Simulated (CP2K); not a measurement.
# CH7B3 (SMILES BBCB), step by step

We compute a geometry optimisation (GFN2-xTB), then vibrational wavenumbers of CH7B3. 

The results are computed with CP2K 2026.2.

4 further runs of the same task are left out: 1 that didn't finish, 3 set aside as unsound or not needed.

### Step 1. The structure to begin with

CH7B3 has 11 atoms, charge 0, and is taken as a singlet. As SMILES, `BBCB`. The coordinates come from a GFN2-xTB relaxation. This is one conformer, not always the lowest. The run starts from this shape.

Bond lengths: B1–B2 1.622 Å, B2–C3 1.594 Å, C3–B4 1.561 Å, B1–H5 1.174 Å, B1–H6 1.174 Å, B2–H7 1.178 Å, C3–H8 1.091 Å, C3–H9 1.089 Å, B4–H10 1.171 Å, B4–H11 1.171 Å. Some angles: B1–B2–C3 122.2°, B2–C3–B4 105.8°, B1–B2–H7 122.8°, C3–B2–H7 115.0°, B2–B1–H5 122.3°, B2–B1–H6 123.2°, B2–C3–H8 106.4°, B2–C3–H9 111.9°, B4–C3–H8 110.2°, B4–C3–H9 113.1°.

### Step 2. A geometry optimisation at GFN2-xTB (run 1)

Contents of calc.inp:

```
&GLOBAL
  PROJECT_NAME calc
  RUN_TYPE GEO_OPT
  PRINT_LEVEL LOW
&END GLOBAL

&FORCE_EVAL
  METHOD QS
  &DFT
    &QS
      METHOD XTB
      EPS_DEFAULT 1.0E-10
      &XTB
        GFN_TYPE TBLITE
        &TBLITE
          METHOD GFN2
        &END TBLITE
        CHECK_ATOMIC_CHARGES F
      &END XTB
    &END QS
    &POISSON
      PERIODIC NONE
      POISSON_SOLVER ANALYTIC
    &END POISSON
    &SCF
      SCF_GUESS ATOMIC
      EPS_SCF 1.0E-07
      MAX_SCF 150
      ADDED_MOS 8
      &DIAGONALIZATION
        ALGORITHM STANDARD
      &END DIAGONALIZATION
      &MIXING
        METHOD DIRECT_P_MIXING
        ALPHA 0.4
      &END MIXING
    &END SCF
    # extra output
    &PRINT
      &MOMENTS
        PERIODIC F
        REFERENCE COM
        MAX_MOMENT 1
      &END MOMENTS
      &MULLIKEN OFF
      &END MULLIKEN
      &HIRSHFELD OFF
      &END HIRSHFELD
    &END PRINT
  &END DFT
  # atoms, cell and kinds
  &SUBSYS
    &CELL
      ABC 19.8 19.7 19
      PERIODIC NONE
    &END CELL
    &COORD
      SCALED T
      B    0.43229672   0.57298147   0.52191053
      B    0.50438763   0.53407741   0.52639053
      C    0.50971843   0.45385102   0.53589895
      B    0.53808207   0.42611193   0.46486105
      H    0.40381641   0.58142868   0.46842737
      H    0.40434470   0.59506472   0.57136737
      H    0.55654268   0.56268503   0.52283053
      H    0.54595278   0.44514949   0.57817211
      H    0.46142753   0.43142005   0.55038947
      H    0.59618359   0.42726371   0.45353947
      H    0.50135126   0.40493528   0.42182789
    &END COORD
  &END SUBSYS
&END FORCE_EVAL

# ionic moves
&MOTION
  &GEO_OPT
    OPTIMIZER BFGS
    MAX_ITER 100
    MAX_FORCE 1.0E-04
    RMS_FORCE 6.7E-05
  &END GEO_OPT
  # extra output
  &PRINT
    &TRAJECTORY
      &EACH
        GEO_OPT 1
      &END EACH
    &END TRAJECTORY
    &FORCES ON
      &EACH
        GEO_OPT 1
      &END EACH
    &END FORCES
    &RESTART OFF
    &END RESTART
    &RESTART_HISTORY OFF
    &END RESTART_HISTORY
  &END PRINT
&END MOTION
```

Command:

```
$ OMP_NUM_THREADS=1 cp2k.psmp -i calc.inp -o calc.out
```

What it wrote:

```text
CP2K| version string:                                       CP2K version 2026.2
[...]
 GLOBAL| Method name                                                        CP2K
[...]
 GLOBAL| Run type                                                        GEO_OPT
[...]
                             - Atoms:                                         11
[...]
                             - Spherical basis functions:                     23
[...]
 Number of electrons:                                                         20
[...]
  *** SCF run converged in    15 steps ***
[...]
 ENERGY| Total FORCE_EVAL ( QS ) energy [hartree]             -9.353368106717685
[...]
 OPT| Step number                                                              0
[...]
 OPT| Total energy [hartree]                                       -9.3533681067
[...]
 OPT| Step number                                                              1
[...]
 OPT| Total energy [hartree]                                       -9.3533685128
[...]
 ***                    GEOMETRY OPTIMIZATION COMPLETED                      ***
[...]
  *** SCF run converged in     1 steps ***
[...]
  Fermi energy:                                                -0.29263287553980
[...]
 TB_DIPOLE| Moment [Debye]         -0.04243494       0.14838057       0.48954157
 TB_DIPOLE| Derivative [a.u.]       0.00000000       0.00000000       0.00000000
 ENERGY| Total FORCE_EVAL ( QS ) energy [hartree]             -9.353368512797921
[...]
```

Run time: 0.91 s. Hardware: 1 thread of Intel Xeon 6975P-C (Granite Rapids), shared host; peak memory 0.19 GiB.

### Step 3. Vibrational wavenumbers at GFN2-xTB (run 2)

Contents of cp2k_ase.py:

```python
import numpy as np
from ase import Atoms
from ase.calculators.cp2k import CP2K
from ase.vibrations import Vibrations
from ase.thermochemistry import IdealGasThermo

atoms = Atoms(['B', 'B', 'C', 'B', 'H', 'H', 'H', 'H', 'H', 'H', 'H'],
              positions=[(8.559154, 11.287300, 9.916587),
                         (9.986961, 10.521541, 10.000725),
                         (10.092371, 8.941137, 10.182112),
                         (10.654003, 8.393589, 8.832801),
                         (7.995878, 11.454160, 8.900095),
                         (8.005839, 11.722960, 10.855965),
                         (11.019789, 11.084943, 9.934131),
                         (10.809947, 8.769301, 10.985114),
                         (9.136289, 8.499044, 10.457384),
                         (11.804289, 8.417474, 8.617051),
                         (9.926735, 7.977438, 8.014726)])
atoms.set_cell([19.8, 19.7, 19.0])
atoms.center()
cp2k_input = """
&FORCE_EVAL
  METHOD QUICKSTEP
  &DFT
    CHARGE 0
    MULTIPLICITY 1
    &QS
      METHOD XTB
      EPS_DEFAULT 1.0E-10
      &XTB
        GFN_TYPE TBLITE
        &TBLITE
          METHOD GFN2
        &END TBLITE
        CHECK_ATOMIC_CHARGES F
      &END XTB
    &END QS
    &POISSON
      PERIODIC NONE
      POISSON_SOLVER ANALYTIC
    &END POISSON
    ! SCF settings
    &SCF
      SCF_GUESS ATOMIC
      EPS_SCF 1.0E-08
      MAX_SCF 150
      ADDED_MOS 8
      &DIAGONALIZATION
        ALGORITHM STANDARD
      &END DIAGONALIZATION
      &MIXING
        METHOD DIRECT_P_MIXING
        ALPHA 0.4
      &END MIXING
    &END SCF
    &PRINT
      &MOMENTS
        PERIODIC F
        REFERENCE COM
        MAX_MOMENT 1
      &END MOMENTS
      &MULLIKEN OFF
      &END MULLIKEN
      &HIRSHFELD OFF
      &END HIRSHFELD
    &END PRINT
  &END DFT
  &SUBSYS
  &END SUBSYS
&END FORCE_EVAL
"""
calc = CP2K(command="cp2k.psmp -s", label="calc", inp=cp2k_input, basis_set=None, basis_set_file=None, potential_file=None, pseudo_potential=None, xc=None, cutoff=None, max_scf=None, charge=None, uks=False,
            force_eval_method=None, print_level="LOW", poisson_solver=None, stress_tensor=False)
atoms.calc = calc
energy = atoms.get_potential_energy()
print(f"energy {energy:.6f} eV")
vib = Vibrations(atoms, delta=0.02)
vib.run()
vib.summary()
modes = vib.get_energies()[-27:]
thermo = IdealGasThermo(vib_energies=modes, potentialenergy=energy, atoms=atoms, geometry="nonlinear", symmetrynumber=1, spin=0, ignore_imag_modes=True)
thermo.get_gibbs_energy(temperature=200, pressure=101325.0)
```

Command:

```
$ OMP_NUM_THREADS=1 python cp2k_ase.py
```

What it wrote:

```text
energy -254.518101 eV
---------------------
  #    meV     cm^-1
---------------------
  0    2.7i     21.5i
  1    1.0i      8.4i
  2    0.5i      4.3i
  3    0.0i      0.1i
  4    0.0       0.1
  5    0.0       0.2
  6    6.5      52.3
  7   19.5     157.5
  8   25.4     204.8
  9   27.9     225.3
 10   40.3     324.8
 11   53.6     432.4
 12   88.9     716.8
 13   89.7     723.3
 14   94.1     758.9
 15   97.7     787.8
 16  102.7     828.6
 17  110.0     886.8
 18  119.2     961.6
 19  122.5     988.3
 20  126.1    1017.0
 21  133.0    1073.1
 22  143.1    1154.0
 23  145.5    1173.9
 24  149.9    1208.9
 25  182.5    1472.3
 26  318.3    2567.4
 27  323.3    2607.2
 28  324.9    2620.5
 29  326.0    2629.1
 30  329.7    2659.5
 31  368.7    2973.5
 32  371.9    3000.0
---------------------
Zero-point energy: 2.121 eV
Enthalpy components at T = 200.00 K:
===============================
Enthalpy components at T = 200.00 K:
===============================
E_pot               -254.518 eV
E_ZPE                  2.120 eV
Cv_trans (0->T)        0.026 eV
Cv_rot (0->T)          0.026 eV
Cv_vib (0->T)          0.047 eV
-------------------------------
U                   -252.299 eV
===============================
(C_v -> C_p)           0.017 eV
-------------------------------
H                   -252.281 eV
===============================

Entropy components at T = 200.00 K and P = 101325.0 Pa:
=================================================
{"":15s}{"S":13s}     {"T*S:13s}
S_trans (1 bar)    0.0015517 eV/K        0.310 eV
S_rot              0.0010080 eV/K        0.202 eV
S_elec             0.0000000 eV/K        0.000 eV
S_vib              0.0004266 eV/K        0.085 eV
S (1 bar -> P)    -0.0000011 eV/K       -0.000 eV
-------------------------------------------------
S                  0.0029851 eV/K        0.597 eV
=================================================

Free energy components at T = 200.00 K and P = 101325.0 Pa:
=======================
    H       -252.281 eV
 -T*S         -0.597 eV
-----------------------
    G       -252.878 eV
=======================
```

calc.out, shortened:

```text
CP2K| version string:                                       CP2K version 2026.2
[...]
 GLOBAL| Method name                                                        CP2K
[...]
 GLOBAL| Run type                                                   ENERGY_FORCE
[...]
 *** WARNING in qs_kind_types.F:2330 :: Information provided in the input ***
 *** file regarding BASIS for KIND <B> will be ignored!                   ***
 *** WARNING in qs_kind_types.F:2330 :: Information provided in the input ***
 *** file regarding BASIS for KIND <C> will be ignored!                   ***
 *** WARNING in qs_kind_types.F:2330 :: Information provided in the input ***
 *** file regarding BASIS for KIND <H> will be ignored!                   ***
[...]
  *** SCF run converged in    12 steps ***
[...]
  Fermi energy:                                                -0.29268939546409
[...]
 TB_DIPOLE| Moment [Debye]         -0.08424958       0.14376979       0.48519691
 TB_DIPOLE| Derivative [a.u.]       0.00000000       0.00000000       0.00000000
 ENERGY| Total FORCE_EVAL ( QS ) energy [hartree]             -9.353118234986086
[...]
 Number of electrons:                                                         20
[...]
```

Run time: 3.3 s. Hardware: 1 thread of Intel Xeon 6975P-C (Granite Rapids), shared host; peak memory 0.19 GiB.

### Step 4. Results

```
                                                               quantity             value
                               run 1, GFN2-xTB: total energy at the end       -9.35337 Eh
             run 1, GFN2-xTB: dipole moment (from atomic charges alone)            0.51 D
                            run 2, GFN2-xTB: lowest harmonic wavenumber           52 cm⁻¹
                           run 2, GFN2-xTB: highest harmonic wavenumber         3000 cm⁻¹
                                     run 2, GFN2-xTB: zero-point energy      204.5 kJ/mol
run 2, GFN2-xTB: ideal-gas entropy at 200 K (symmetry number 1 as used)  68.8 cal/(mol K)
```

In words: The dipole (run 1, GFN2-xTB) comes from point charges on the atoms alone, without atomic dipoles, so it is partial. The optimisation (run 1, GFN2-xTB) took 1 steps and changed the energy by -0.000 eV. All 27 modes (run 2, GFN2-xTB) are real, so the shape is a minimum at this level.
